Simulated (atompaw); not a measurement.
**Pseudopotential generation for I: PAW (atompaw), PBEsol**

Do these settings give a usable potential? It is generated, then checked for scattering, ghosts and hardness.

Program: atompaw 4.2.0.5. Reference atom: PBEsol, scalar-relativistic, spherical and spin-unpolarised. All values are calculated.

## 1. The design

Typed settings, in words:

```json
{"element": "iodine (I, Z = 53)", "type": "PAW", "frozen core": "[Kr]", "valence charge": "17", "reference configuration": "4d10 5s2 5p3.5 (charge +1.5)", "partial waves": "5s (bound); 5s channel at -0.55 Ry; 5p (bound); 5p channel at 3.9 Ry; 4d (bound); 4d channel at -3.2 Ry", "local potential": "troulliermartins scheme with l = 3 at 0 Ry, radius 1.80 bohr", "core correction": "smooth core density matched at 1.05 bohr", "augmentation charge": "sinc compensation charge, radius 2.05 bohr; PAW radius 2.10 bohr; waves and projectors: bloechl"}
```

The nodes and maxima of the atom's own shells, from an earlier all-electron run, set the scale for the radii.

All-electron outer shells of the reference configuration (PBEsol, scalar-relativistic, ld1.x):

```csv
shell,level (eV),outermost node (bohr),outermost maximum (bohr)
4p,-142.23,0.37,0.72
4d,-65.01,0.35,0.78
5s,-31.09,0.88,1.68
5p,-19.86,0.96,1.95
4f,-2.44,–,6.08
```

## 2. The generation run

Contents of I.input:

```
I 53
GGA-PBESOL scalarrelativistic loggrid 1500 logderivrange -7 5 301
5 5 4 0 0 0
5 1 3.5
0 0 0
c
c
c
c
v
c
c
c
v
c
v
2
2.10 2.05 1.80 1.05
y
-0.55
n
y
3.9
n
y
-3.2
n
bloechl sinc
3 0 troulliermartins
PWSCFOUT
UPFDX 0.0125d0 UPFXMIN -7.d0 UPFZMESH 53.d0
END
```

The run is started by

```sh
$ atompaw < I.input > I.log
```

The output, the file I (summary file):

```text
 Completed calculations for I (AE)

 Exchange-correlation type: GGA, Perdew-Burke-Ernzerhof modified (PBEsol)

 Radial integration grid is logarithmic 
 r0 =   1.6479931E-04 h =   8.7343635E-03   n =      1500 rmax =   8.0000000E+01

 Scalar relativistic calculation

 AEatom converged in  22 iterations
   nz     =  53.00
   delta  =       2.024415709465E-15

 All Electron Orbital energies:         
  n  l      occupancy      energy
  1  0      2.0000000E+00 -2.4242605E+03
  2  0      2.0000000E+00 -3.7550521E+02
  3  0      2.0000000E+00 -7.6646684E+01
  4  0      2.0000000E+00 -1.4346170E+01
  5  0      2.0000000E+00 -2.2854534E+00
  2  1      6.0000000E+00 -3.3719357E+02
  3  1      6.0000000E+00 -6.4233587E+01
  4  1      6.0000000E+00 -1.0453427E+01
  5  1      3.5000000E+00 -1.4595313E+00
  3  2      1.0000000E+01 -4.5631944E+01
  4  2      1.0000000E+01 -4.7778403E+00

 Total energy
   Total                    :   -14225.38633969235343

 ---
 Completed calculations for I (SC)

 Exchange-correlation type: GGA, Perdew-Burke-Ernzerhof modified (PBEsol)

 Radial integration grid is logarithmic 
 r0 =   1.6479931E-04 h =   8.7343635E-03   n =      1500 rmax =   8.0000000E+01

 Scalar relativistic calculation

 SCatom converged in   4 iterations
   nz     =  53.00
   delta  =       6.281602683027E-17

 Valence Electron Orbital energies:         
  n  l      occupancy      energy
   5  0      2.0000000E+00 -2.2854534E+00
   5  1      3.5000000E+00 -1.4595313E+00
   4  2      1.0000000E+01 -4.7778403E+00

 Total energy
   Total                    :   -14225.38633969788680
   Valence                  :     -543.77469615380437

 PAW parameters: 
       lmax =            2
         rc =    2.1137329064859194     
        irc =         1084
   rc_shape =    2.0590616597666442     
    rc_vloc =    1.8061973402785454     
    rc_core =    1.0508796894548496     
   Vloc: Norm-conserving Troullier-Martins with l= 3;e=   0.0000E+00
   Projector type: Bloechl + Gram-Schmidt ortho.
   Sinc^2 compensation charge shape zeroed at   2.0591E+00

 Number of basis functions     6
 No.   n  nodes  l      Energy         Cp coeff         Occ
  1    5    4    0   -0.2285453E+01 -0.3149322E+02  0.2000000E+01
  2  999    5    0   -0.5500000E+00 -0.1473260E+02  0.0000000E+00
  3    5    3    1   -0.1459531E+01 -0.2495196E+02  0.3500000E+01
  4  999    4    1    0.3900000E+01 -0.3293638E+02  0.0000000E+00
  5    4    1    2   -0.4777840E+01 -0.3560230E+01  0.1000000E+02
  6  999    2    2   -0.3200000E+01 -0.3400612E+01  0.0000000E+00

 Eigenvalues of overlap operator (in the basis of projectors):
    1        6.83030355E-04
    2        2.74166982E-02
    3        3.83101366E-02
    4        3.88136277E-01
    5        5.68076180E-01
    6        2.77550340E+00

 Orbital leakage outside PAW augmentation regions
   orb  is_core?  %out_of_sphere
   1 0    T           0.00
   2 0    T          -0.00
   3 0    T           0.00
   4 0    T           0.01
   5 0    F          32.95
   2 1    T           0.00
   3 1    T           0.00
   4 1    T           0.05
   5 1    F          53.20
   3 2    T           0.00
   4 2    F           0.73

 Summary of PAW energies
   Total valence energy     :   -543.77471580736960
   Smooth energy            :   -189.18412214195752
   One center               :   -354.59059366541209
   Smooth kinetic           :    176.54061858158039
   Vloc energy              :   -314.08499957319782
   Smooth exch-corr         :    -66.26054892801535
   One-center xc            :   -288.85166324084850
```

Wall time 1.6 s (1 thread, shared host).

All-electron and pseudo partial waves u(r) = r·R(r), from the program's wave files:

```csv
r (bohr),4d AE,4d PS,5p AE,5p PS
0.081,-0.2777,0.0056,-0.1320,0.0188
0.162,-0.6078,0.0429,0.1492,0.0736
0.242,-0.5215,0.1332,0.2342,0.1578
0.323,-0.1605,0.2862,0.0971,0.2649
0.404,0.2656,0.4906,-0.1070,0.3828
0.485,0.6343,0.7201,-0.2717,0.4985
0.565,0.8979,0.9377,-0.3574,0.5990
0.646,1.0602,1.1164,-0.3663,0.6777
0.727,1.1342,1.2309,-0.3138,0.7290
0.808,1.1421,1.2735,-0.2204,0.7535
0.888,1.1054,1.2514,-0.1058,0.7562
0.969,1.0401,1.1795,0.0190,0.7444
1.050,0.9589,1.0767,0.1428,0.7255
1.131,0.8707,0.9602,0.2594,0.7063
1.212,0.7815,0.8432,0.3648,0.6915
1.292,0.6964,0.7350,0.4563,0.6841
1.373,0.6153,0.6369,0.5354,0.6847
1.454,0.5407,0.5514,0.6011,0.6927
1.535,0.4729,0.4776,0.6540,0.7063
1.615,0.4129,0.4147,0.6947,0.7223
1.696,0.3587,0.3594,0.7251,0.7382
1.777,0.3108,0.3111,0.7458,0.7512
1.858,0.2688,0.2688,0.7579,0.7597
1.938,0.2323,0.2323,0.7626,0.7629
2.019,0.2001,0.2001,0.7608,0.7608
2.100,0.1721,0.1721,0.7535,0.7535
```

## 3. Scattering by logarithmic derivatives

Taken from the files of the generation run. The phase is arctan(r·u′/u) with u = r·R, unwrapped, with energies in Ry. A pole is an energy at which the radial function vanishes at the test radius. The pseudo phase is shifted by a multiple of π to meet the all-electron one at the reference energy. Levels narrower than the energy grid can be missing from the poles. n/a: a narrow level or a reset projector energy made the automatic matching unsafe. The last column is the largest difference on the grid between −1 and +1 Ry.

| channel | radius (bohr) | reference (Ry) | poles AE | poles PS | window around the reference with phases within 0.05 rad (Ry) | largest difference near zero (rad) |
| --- | --- | --- | --- | --- | --- | --- |
| s | 2.11 | -2.29 | 0.04 | -4.45, 0.04 | -4.3 to 4.4 | 0.001 |
| p | 2.11 | -1.46 | 1.84 | 1.84 | n/a | n/a |
| d | 2.11 | -4.78 | -4.67, 4.89 | -4.67, 4.69 | the whole range | 0.027 |

Phases (rad) along the scan:

| E (Ry) | d AE | d PS | p AE | p PS |
| --- | --- | --- | --- | --- |
| -7.00 | 1.361 | 1.361 | 1.350 | 4.489 |
| -6.52 | 1.347 | 1.347 | 1.337 | 4.476 |
| -6.04 | 1.326 | 1.326 | 1.321 | 4.460 |
| -5.56 | 1.288 | 1.288 | 1.302 | 4.441 |
| -5.08 | 1.122 | 1.122 | 1.279 | 4.418 |
| -4.60 | -1.633 | -1.633 | 1.249 | 4.387 |
| -4.12 | -1.760 | -1.760 | 1.209 | 4.346 |
| -3.64 | -1.803 | -1.803 | 1.153 | 4.286 |
| -3.16 | -1.837 | -1.837 | 1.067 | 4.129 |
| -2.68 | -1.872 | -1.872 | 0.922 | 0.928 |
| -2.20 | -1.914 | -1.914 | 0.640 | 0.642 |
| -1.72 | -1.968 | -1.969 | 0.065 | 0.065 |
| -1.24 | -2.046 | -2.046 | -0.657 | -0.656 |
| -0.76 | -2.166 | -2.168 | -1.074 | -1.074 |
| -0.28 | -2.375 | -2.380 | -1.278 | -1.278 |
| 0.20 | -2.771 | -2.785 | -1.392 | -1.392 |
| 0.68 | -3.406 | -3.433 | -1.465 | -1.465 |
| 1.16 | -3.951 | -3.974 | -1.517 | -1.517 |
| 1.64 | -4.248 | -4.265 | -1.557 | -1.556 |
| 2.12 | -4.410 | -4.423 | -1.590 | -1.590 |
| 2.60 | -4.508 | -4.519 | -1.619 | -1.619 |
| 3.08 | -4.574 | -4.585 | -1.646 | -1.646 |
| 3.56 | -4.623 | -4.633 | -1.673 | -1.673 |
| 4.04 | -4.660 | -4.671 | -1.701 | -1.701 |
| 4.52 | -4.691 | -4.702 | -1.732 | -1.732 |
| 5.00 | -4.718 | -4.730 | -1.768 | -1.769 |

## 4. Cutoff and ghost test in a Bessel basis

This step uses the generator's waves and projectors in a separate script. Basis: spherical Bessel functions vanishing at 20 bohr, q² up to the cutoff; potential fixed at the reference.

All-electron valence levels (Ry): 5s -2.2855, 5p -1.4595, 4d -4.7778. The lowest levels of each channel (Ry) by cutoff; the last column sums, over occupied levels, occupation times the distance from the level at 400 Ry. A positive value at high cutoff is not a bound level.

| cutoff (Ry) | s #1 | s #2 | p #1 | p #2 | d #1 | f #1 | Σ f·Δε (mRy) |
| --- | --- | --- | --- | --- | --- | --- | --- |
| 8 | -2.2305 | -0.5638 | -1.3587 | -0.3911 | -0.7057 | -0.1699 | 41184.1 |
| 15 | -2.2386 | -0.5658 | -1.4078 | -0.3973 | -0.8540 | -0.1712 | 39512.9 |
| 21 | -2.2553 | -0.5723 | -1.4345 | -0.4000 | -1.5115 | -0.1719 | 32811.2 |
| 35 | -2.2683 | -1.0692 | -1.4576 | -0.4016 | -3.7466 | -0.1742 | 10353.4 |
| 45 | -3.2404 | -2.2688 | -1.4586 | -1.3339 | -4.4303 | -0.1761 | 3511.6 |
| 60 | -3.7063 | -2.2760 | -2.7840 | -1.4587 | -4.7339 | -0.1779 | 461.2 |
| 80 | -4.0581 | -2.2836 | -3.0971 | -1.4591 | -4.7756 | -0.1786 | 27.3 |
| 90 | -4.2867 | -2.2849 | -3.1071 | -1.4593 | -4.7773 | -0.1787 | 7.8 |
| 110 | -4.4445 | -2.2854 | -3.1086 | -1.4595 | -4.7773 | -0.1787 | 5.3 |
| 140 | -4.4823 | -2.2854 | -3.1112 | -1.4595 | -4.7777 | -0.1787 | 1.4 |
| 160 | -4.4833 | -2.2854 | -3.1120 | -1.4595 | -4.7778 | -0.1787 | 0.4 |
| 200 | -4.4834 | -2.2855 | -3.1122 | -1.4595 | -4.7778 | -0.1787 | 0.0 |
| 400 | -4.4835 | -2.2855 | -3.1122 | -1.4595 | -4.7778 | -0.1787 | 0.0 |

The sum stays within 10 mRy from 90 Ry and within 1 mRy from 160 Ry. The sum leaves out empty levels, which can need more. Ghost test: ghost states, bound below the all-electron valence or empty levels of the same l: s at -61.0 eV, p at -42.3 eV.

## 5. What came out

| quantity | value |
| --- | --- |
| cutoffs for 10 and 1 mRy, occupied levels | 90 Ry and 160 Ry |
| bound ghosts | s at -61.00 eV, p at -42.34 eV |
| largest phase difference near zero energy, channels read | 0.027 rad |
| lowest eigenvalue of the overlap (Bessel basis) | 0.002 (s) |
| share of valence orbitals outside the PAW sphere | 5s 33 %, 5p 53 %, 4d 1 % |
| UPF file | written |

What this shows: It has a bound ghost (s, p), a state that the atom doesn't have, and that rules the file out. The overlap operator is nearly singular (0.002). It counts as hard, with 90 Ry needed at the looser tolerance. Near zero energy the phases of the channels with partial waves that could be evaluated agree within 0.027 rad. The pseudo curves have a pole with no partner nearby in the atom's: s at -4.45 Ry.
